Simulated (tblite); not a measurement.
# AlSiH5SO (SMILES [AlH2][O][SiH2]S) at GFN2-xTB

Aim: the vertical singlet–triplet gap of AlSiH5SO at GFN2-xTB, from 2 runs. 

The results are computed with tblite 0.8.0.

30 further runs of the same task are left out: 30 set aside as unsound or not needed.

## Step 1: Starting point

AlSiH5SO: 9 atoms, total charge 0, spin state singlet. As SMILES, `[AlH2][O][SiH2]S`. Geometry: a GFN2-xTB relaxation, a rough one for these elements and not checked as a minimum. This is one conformer, not always the lowest.

Bond lengths: Al1–O2 1.669 Å, O2–Si3 1.639 Å, Si3–S4 2.144 Å, Al1–H5 1.531 Å, Al1–H6 1.534 Å, Si3–H7 1.457 Å, Si3–H8 1.453 Å, S4–H9 1.326 Å. Some angles: Al1–O2–Si3 175.6°, O2–Si3–S4 107.0°, O2–Al1–H5 119.8°, O2–Al1–H6 118.2°, O2–Si3–H7 106.5°, O2–Si3–H8 108.4°, S4–Si3–H7 110.2°, S4–Si3–H8 107.6°, Si3–S4–H9 96.2°, H5–Al1–H6 122.0°.

## Step 2: Energy and gradient at GFN2-xTB

xtb_job.py

```python
import json
import numpy as np
from tblite.interface import Calculator

symbols = ["Al", "O", "Si", "S", "H", "H", "H", "H", "H"]
numbers = np.array([13, 8, 14, 16, 1, 1, 1, 1, 1])
positions = np.array([  # bohr
    [-0.819933, 2.684942, -2.501147],
    [0.303603, 0.192695, -0.928139],
    [1.232328, -2.220636, 0.774977],
    [-0.958545, -2.178665, 4.182550],
    [-0.902930, 2.642328, -5.392201],
    [-1.773810, 4.955788, -0.972377],
    [3.891985, -1.794106, 1.347205],
    [0.616599, -4.526612, -0.582073],
    [-1.589297, 0.244285, 4.071207],
])

calculator = Calculator("GFN2-xTB", numbers, positions, charge=0, uhf=0)
calculator.set("verbosity", 0)
calculator.set("accuracy", 0.1)
calculator.add("spin-polarization", 1.0)
sp = calculator.singlepoint()

print(f"E(total): {sp.get('energy'):.8f} Eh")
eps = np.atleast_2d(sp.get("orbital-energies")) * 27.211386
occ = np.atleast_2d(sp.get("orbital-occupations"))
filled = occ.sum(axis=0) if eps.shape[0] == 1 else occ[0]
homo = np.nonzero(filled > 0.5)[0].max()
print(f"HOMO {eps[0, homo]:.4f} eV")
if homo + 1 < eps.shape[1]:
    print(f"LUMO {eps[0, homo + 1]:.4f} eV, gap {eps[0, homo + 1] - eps[0, homo]:.4f} eV")
mu = sp.get("dipole") * 2.541746
print(f"dipole: {np.linalg.norm(mu):.4f} D, components " + " ".join(f"{c:.4f}" for c in mu))
q = sp.get("charges")
g = sp.get("gradient")
print("atom     charge      dE/dx        dE/dy        dE/dz   (Eh/bohr)")
for i, s in enumerate(symbols):
    print(f"{s:<2}{i + 1:<3} {q[i]:9.4f} {g[i, 0]:12.7f} {g[i, 1]:12.7f} {g[i, 2]:12.7f}")
print(f"gradient norm {np.linalg.norm(g):.6f} Eh/bohr")
out = {k: np.asarray(sp.get(k)).tolist() for k in ("energy", "gradient", "charges", "dipole", "orbital-energies", "orbital-occupations")}
out.update(symbols=symbols, positions=(positions * 0.529177210903).tolist())
json.dump(out, open("results.json", "w"))
```

Started as:

```console
python xtb_job.py
```

What it wrote:

```text
E(total): -12.81501057 Eh
HOMO -10.4455 eV
LUMO -6.5232 eV, gap 3.9223 eV
dipole: 2.2989 D, components 1.2423 0.6982 -1.8040
atom     charge      dE/dx        dE/dy        dE/dz   (Eh/bohr)
Al1      0.4362   -0.0000593    0.0001362   -0.0001269
O 2     -0.4259    0.0000994   -0.0001155    0.0000749
Si3      0.5653   -0.0000199    0.0000184   -0.0001100
S 4     -0.3729    0.0000363   -0.0005308    0.0001719
H 5     -0.1343   -0.0000411    0.0000186   -0.0000325
H 6     -0.1381    0.0000409   -0.0000206    0.0000296
H 7     -0.0520    0.0000060    0.0000349    0.0000305
H 8     -0.0528    0.0000227   -0.0000117    0.0000190
H 9      0.1746   -0.0000849    0.0004705   -0.0000564
gradient norm 0.000796 Eh/bohr
```

Wall time 0.38 s (1 thread of Intel Xeon at 2.50GHz (Skylake/Cascade Lake), shared host).

## Step 3: The triplet, same level

run.py

```python
import json
import numpy as np
from tblite.interface import Calculator

symbols = ["Al", "O", "Si", "S", "H", "H", "H", "H", "H"]
numbers = np.array([13, 8, 14, 16, 1, 1, 1, 1, 1])
positions = np.array([  # bohr
    [-0.819933, 2.684942, -2.501147],
    [0.303603, 0.192695, -0.928139],
    [1.232328, -2.220636, 0.774977],
    [-0.958545, -2.178665, 4.182550],
    [-0.902930, 2.642328, -5.392201],
    [-1.773810, 4.955788, -0.972377],
    [3.891985, -1.794106, 1.347205],
    [0.616599, -4.526612, -0.582073],
    [-1.589297, 0.244285, 4.071207],
])

xtb = Calculator("GFN2-xTB", numbers, positions, charge=0, uhf=2)
xtb.set("verbosity", 0)
xtb.set("accuracy", 0.1)
xtb.add("spin-polarization", 1.0)
sp = xtb.singlepoint()

print(f"total energy: {sp.get('energy') * 27.211386:.8f} eV")
eps = np.atleast_2d(sp.get("orbital-energies")) * 27.211386
occ = np.atleast_2d(sp.get("orbital-occupations"))
filled = occ.sum(axis=0) if eps.shape[0] == 1 else occ[0]
homo = np.nonzero(filled > 0.5)[0].max()
print("  MO   occupation   energy/eV")
for i in range(max(0, homo - 4), min(eps.shape[1], homo + 5)):
    print(f"{i + 1:4d} {filled[i]:10.4f} {eps[0, i]:12.4f}")
mu = sp.get("dipole") * 2.541746
print(f"dipole: {np.linalg.norm(mu):.4f} D, components " + " ".join(f"{c:.4f}" for c in mu))
q = sp.get("charges")
g = sp.get("gradient")
print("atom     charge      dE/dx        dE/dy        dE/dz   (Eh/bohr)")
for i, s in enumerate(symbols):
    print(f"{s:<2}{i + 1:<3} {q[i]:9.4f} {g[i, 0]:12.7f} {g[i, 1]:12.7f} {g[i, 2]:12.7f}")
print(f"gradient norm {np.linalg.norm(g):.6f} Eh/bohr")
out = {k: np.asarray(sp.get(k)).tolist() for k in ("energy", "gradient", "charges", "dipole", "orbital-energies", "orbital-occupations")}
out.update(symbols=symbols, positions=(positions * 0.529177210903).tolist())
json.dump(out, open("results.json", "w"))
```

Started as:

```console
python run.py
```

What it wrote:

```text
total energy: -344.36622156 eV
  MO   occupation   energy/eV
   9     1.0000     -11.9104
  10     1.0000     -11.8641
  11     1.0000     -11.5990
  12     1.0000     -11.0125
  13     1.0000      -6.5607
  14     0.0000      -5.5513
  15     0.0000      -5.3869
  16     0.0000      -5.1122
  17     0.0000      -4.5407
dipole: 1.4028 D, components 0.3662 1.0043 -0.9083
atom     charge      dE/dx        dE/dy        dE/dz   (Eh/bohr)
Al1      0.2557   -0.0017596    0.0042246   -0.0015979
O 2     -0.4552   -0.0079697    0.0225351   -0.0183543
Si3      0.5370   -0.0065850   -0.0074370    0.0207466
S 4     -0.2955    0.0026422    0.0025539   -0.0079450
H 5     -0.0378   -0.0003764    0.0012405    0.0287897
H 6     -0.0502    0.0086632   -0.0198620   -0.0165946
H 7     -0.0576    0.0026003    0.0005932   -0.0029237
H 8     -0.0606    0.0015583   -0.0005333   -0.0024528
H 9      0.1642    0.0012267   -0.0033151    0.0003318
gradient norm 0.056124 Eh/bohr
```

Wall time 0.23 s (1 thread of Intel Xeon at 2.50GHz (Skylake/Cascade Lake), shared host).

## Step 4: Outcome

Level: GFN2-xTB.

| quantity | value |
| --- | --- |
| singlet: total energy | -12.81501 Eh |
| singlet: dipole moment | 2.30 D |
| singlet: HOMO energy | -10.45 eV |
| singlet: LUMO energy | -6.52 eV |
| singlet: HOMO–LUMO gap | 3.92 eV |
| singlet: largest force on an atom | 0.029 eV/Å |
| triplet: total energy | -12.65523 Eh |
| triplet: dipole moment | 1.40 D |
| triplet: HOMO energy (as the program lists it) | -6.56 eV |
| triplet: LUMO energy (as the program lists it) | -5.55 eV |
| triplet: largest force on an atom | 1.550 eV/Å |
| vertical energy of the triplet above the singlet | 4.348 eV |

What this shows: At this shape the triplet lies 4.35 eV (100 kcal/mol) above the singlet. Mulliken charges (triplet) run from -0.46 on O2 to +0.54 on Si3.
